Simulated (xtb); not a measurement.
# GFN2-xTB run of As2P2 (PPAsAs tetrahedron)

What is the vertical ionisation energy of As2P2 (PPAsAs tetrahedron) at GFN2-xTB? 

Program for the calculation: xtb 6.7.1.

8 further runs of the same task are left out: 8 set aside as unsound or not needed.

### 1 The structure to begin with

The species is As2P2 (4 atoms), meant as a singlet with charge 0. Geometry: a GFN2-xTB relaxation, a rough one for these elements and not checked as a minimum.

Bond lengths: P1–P2 2.166 Å, P1–As3 2.284 Å, P2–As3 2.284 Å, P1–As4 2.284 Å, P2–As4 2.284 Å, As3–As4 2.382 Å. Some angles: P1–P2–As3 61.7°, P1–P2–As4 61.7°, As3–P2–As4 62.9°, P2–P1–As3 61.7°, P2–P1–As4 61.7°, As3–P1–As4 62.9°, P1–As3–P2 56.6°, P1–As3–As4 58.6°, P2–As3–As4 58.6°, P1–As4–P2 56.6°.

### 2 Energy and gradient at GFN2-xTB

File .CHRG:

```
0
```

File .UHF:

```
0
```

File start.xyz:

```xyz
4

P     -0.92504    -0.87920    -0.44764
P     -0.66764     1.13727     0.30010
As     0.96292     0.26221    -1.03881
As     0.62976    -0.52028     1.18635
```

Launch:

```console
xtb --gfn2 --grad --json --parallel 1 -- start.xyz | tee out.txt
```

Log:

```text
* xtb version 6.7.1
   ID    Z sym.   atoms
    1   15 P      1, 2
    2   33 As     3, 4

           -------------------------------------------------
          |                Calculation Setup                |
           -------------------------------------------------

          program call               : xtb --gfn2 --grad --json --parallel 1 -- start.xyz
          coordinate file            : start.xyz
          omp threads                :                     1

           -------------------------------------------------
          |                 G F N 2 - x T B                 |
           -------------------------------------------------

      * Hamiltonian:
        H0-scaling (s, p, d)           1.850000    2.230000    2.230000
        zeta-weighting                 0.500000
      * Dispersion:
        s8                             2.700000
        a1                             0.520000
        a2                             5.000000
        s9                             5.000000
      * Repulsion:
        kExp                           1.500000    1.000000
        rExp                           1.000000
      * Coulomb:
        alpha                          2.000000
        third order                    shell-resolved
        anisotropic                    true
        a3                             3.000000
        a5                             4.000000
        cn-shift                       1.200000
        cn-exp                         4.000000
        max-rad                        5.000000

          ...................................................
          :                      SETUP                      :
          :.................................................:
          :  # basis functions                  40          :
          :  # atomic orbitals                  36          :
          :  # shells                           12          :
          :  # electrons                        20          :
          :  max. iterations                   250          :
          :  Hamiltonian                  GFN2-xTB          :
          :  restarted?                      false          :
          :  GBSA solvation                  false          :
          :  PC potential                    false          :
          :  electronic temp.          300.0000000     K    :
          :  accuracy                    1.0000000          :
          :  -> integral cutoff          0.2500000E+02      :
          :  -> integral neglect         0.1000000E-07      :
          :  -> SCF convergence          0.1000000E-05 Eh   :
          :  -> wf. convergence          0.1000000E-03 e    :
          :  Broyden damping             0.4000000          :
          :  net charge                          0          :
          :  unpaired electrons                  0          :
          ...................................................

 iter      E             dE          RMSdq      gap      omega  full diag
   1     -9.8314910 -0.983149E+01  0.915E+00    3.35       0.0  T
   2     -9.8402660 -0.877496E-02  0.594E+00    3.34       1.0  T
   3     -9.8446964 -0.443037E-02  0.449E+00    3.53       1.0  T
   4     -9.8475060 -0.280966E-02  0.267E+00    3.52       1.0  T
   5     -9.8475134 -0.737457E-05  0.112E+00    3.52       1.0  T
   6     -9.8477241 -0.210695E-03  0.188E-01    3.53       1.0  T
   7     -9.8477211  0.304819E-05  0.930E-02    3.53       1.0  T
   8     -9.8477205  0.596628E-06  0.606E-02    3.53       1.0  T
   9     -9.8477245 -0.401901E-05  0.274E-02    3.53       1.8  T
  10     -9.8477249 -0.464611E-06  0.308E-03    3.53      16.2  T
  11     -9.8477249 -0.281599E-09  0.110E-03    3.53      45.5  T
  12     -9.8477249 -0.229573E-09  0.126E-04    3.53     396.0  T
  13     -9.8477249 -0.811262E-11  0.382E-05    3.53    1310.3  T

   *** convergence criteria satisfied after 13 iterations ***

         #    Occupation            Energy/Eh            Energy/eV
      -------------------------------------------------------------
         1        2.0000           -0.6814881             -18.5442
       ...           ...                  ...                  ...
         4        2.0000           -0.6099472             -16.5975
         5        2.0000           -0.4276602             -11.6372
         6        2.0000           -0.4143338             -11.2746
         7        2.0000           -0.4084001             -11.1131
         8        2.0000           -0.4024503             -10.9512
         9        2.0000           -0.3798362             -10.3359
        10        2.0000           -0.3797187             -10.3327 (HOMO)
        11                         -0.2500184              -6.8033 (LUMO)
        12                         -0.2476864              -6.7399
        13                         -0.2422240              -6.5913
        14                         -0.1557651              -4.2386
        15                         -0.1422105              -3.8697
       ...                                ...                  ...
        36                          1.5421437              41.9639
      -------------------------------------------------------------
                  HL-Gap            0.1297003 Eh            3.5293 eV
             Fermi-level           -0.3148686 Eh           -8.5680 eV

 SCC (total)                   0 d,  0 h,  0 min,  0.016 sec
 SCC setup                      ...        0 min,  0.000 sec (  0.683%)
 Dispersion                     ...        0 min,  0.000 sec (  0.188%)
 classical contributions        ...        0 min,  0.000 sec (  0.093%)
 integral evaluation            ...        0 min,  0.003 sec ( 16.976%)
 iterations                     ...        0 min,  0.008 sec ( 51.440%)
 molecular gradient             ...        0 min,  0.005 sec ( 29.640%)
 printout                       ...        0 min,  0.000 sec (  0.865%)

         :::::::::::::::::::::::::::::::::::::::::::::::::::::
         ::                     SUMMARY                     ::
         :::::::::::::::::::::::::::::::::::::::::::::::::::::
         :: total energy              -9.822342120373 Eh    ::
         :: gradient norm              0.000139092221 Eh/a0 ::
         :: HOMO-LUMO gap              3.529325356540 eV    ::
         ::.................................................::
         :: SCC energy                -9.847724822380 Eh    ::
         :: -> isotropic ES           -0.002245496498 Eh    ::
         :: -> anisotropic ES         -0.002577166075 Eh    ::
         :: -> anisotropic XC         -0.000618946150 Eh    ::
         :: -> dispersion             -0.005675019396 Eh    ::
         :: repulsion energy           0.025382702007 Eh    ::
         :: add. restraining           0.000000000000 Eh    ::
         :: total charge              -0.000000000000 e     ::
         :::::::::::::::::::::::::::::::::::::::::::::::::::::

           -------------------------------------------------
          |                Property Printout                |
           -------------------------------------------------

    * Orbital Energies and Occupations

         #    Occupation            Energy/Eh            Energy/eV
      -------------------------------------------------------------
         1        2.0000           -0.6814881             -18.5442
         2        2.0000           -0.6215168             -16.9123
         3        2.0000           -0.6124712             -16.6662
         4        2.0000           -0.6099472             -16.5975
         5        2.0000           -0.4276602             -11.6372
         6        2.0000           -0.4143338             -11.2746
         7        2.0000           -0.4084001             -11.1131
         8        2.0000           -0.4024503             -10.9512
         9        2.0000           -0.3798362             -10.3359
        10        2.0000           -0.3797187             -10.3327 (HOMO)
        11                         -0.2500184              -6.8033 (LUMO)
        12                         -0.2476864              -6.7399
        13                         -0.2422240              -6.5913
        14                         -0.1557651              -4.2386
        15                         -0.1422105              -3.8697
        16                         -0.1260331              -3.4295
        17                         -0.0337134              -0.9174
        18                         -0.0308544              -0.8396
        19                         -0.0207089              -0.5635
        20                          0.0363492               0.9891
        21                          0.0415907               1.1317
       ...                                ...                  ...
        36                          1.5421437              41.9639
      -------------------------------------------------------------
                  HL-Gap            0.1297003 Eh            3.5293 eV
             Fermi-level           -0.3148686 Eh           -8.5680 eV

     #   Z          covCN         q      C6AA      α(0)
     1  15 P        2.926    -0.169   168.019    23.289
     2  15 P        2.926    -0.169   168.017    23.289
     3  33 As       2.920     0.169   209.407    26.519
     4  33 As       2.920     0.169   209.408    26.519

 Mol. C6AA /au·bohr⁶  :       3010.015710
 Mol. C8AA /au·bohr⁸  :     199753.209887
 Mol. α(0) /au        :         99.617000

Wiberg/Mayer (AO) data.
largest (>0.10) Wiberg bond orders for each atom

 ---------------------------------------------------------------------------
     #   Z sym  total        # sym  WBO       # sym  WBO       # sym  WBO
 ---------------------------------------------------------------------------
     1  15 P    3.317 --     2 P    1.174     4 As   1.072     3 As   1.071
     2  15 P    3.317 --     1 P    1.174     4 As   1.072     3 As   1.071
     3  33 As   3.075 --     1 P    1.071     2 P    1.071     4 As   0.933
     4  33 As   3.076 --     2 P    1.072     1 P    1.072     3 As   0.933
 ---------------------------------------------------------------------------

Topologies differ in total number of bonds
Writing topology from bond orders to xtbtopo.mol

molecular dipole:
                 x           y           z       tot (Debye)
 q only:        1.016      -0.164       0.094
   full:        0.406      -0.066       0.038       1.049
molecular quadrupole (traceless):
                xx          xy          yy          xz          yz          zz
 q only:       -0.128      -0.117      -1.709      -0.422      -1.468       1.837
  q+dip:        0.593      -0.099       0.281       0.213       0.460      -0.875
   full:       -0.003      -0.011      -0.140      -0.034      -0.117       0.144

           -------------------------------------------------
          | TOTAL ENERGY               -9.822342120373 Eh   |
          | GRADIENT NORM               0.000139092221 Eh/α |
          | HOMO-LUMO GAP               3.529325356540 eV   |
           -------------------------------------------------

------------------------------------------------------------------------
------------------------------------------------------------------------
 total:
 * wall-time:     0 d,  0 h,  0 min,  0.033 sec
 *  cpu-time:     0 d,  0 h,  0 min,  0.033 sec
 * ratio c/w:     1.000 speedup
 SCF:
 * wall-time:     0 d,  0 h,  0 min,  0.016 sec
 *  cpu-time:     0 d,  0 h,  0 min,  0.016 sec
 * ratio c/w:     0.999 speedup
```

Standard error:

```text
normal termination of xtb
```

It took 0.072 s on 1 thread of Intel Xeon Platinum 8259CL at 2.50GHz (Skylake/Cascade Lake), shared host.

[end of part 1 of 2]
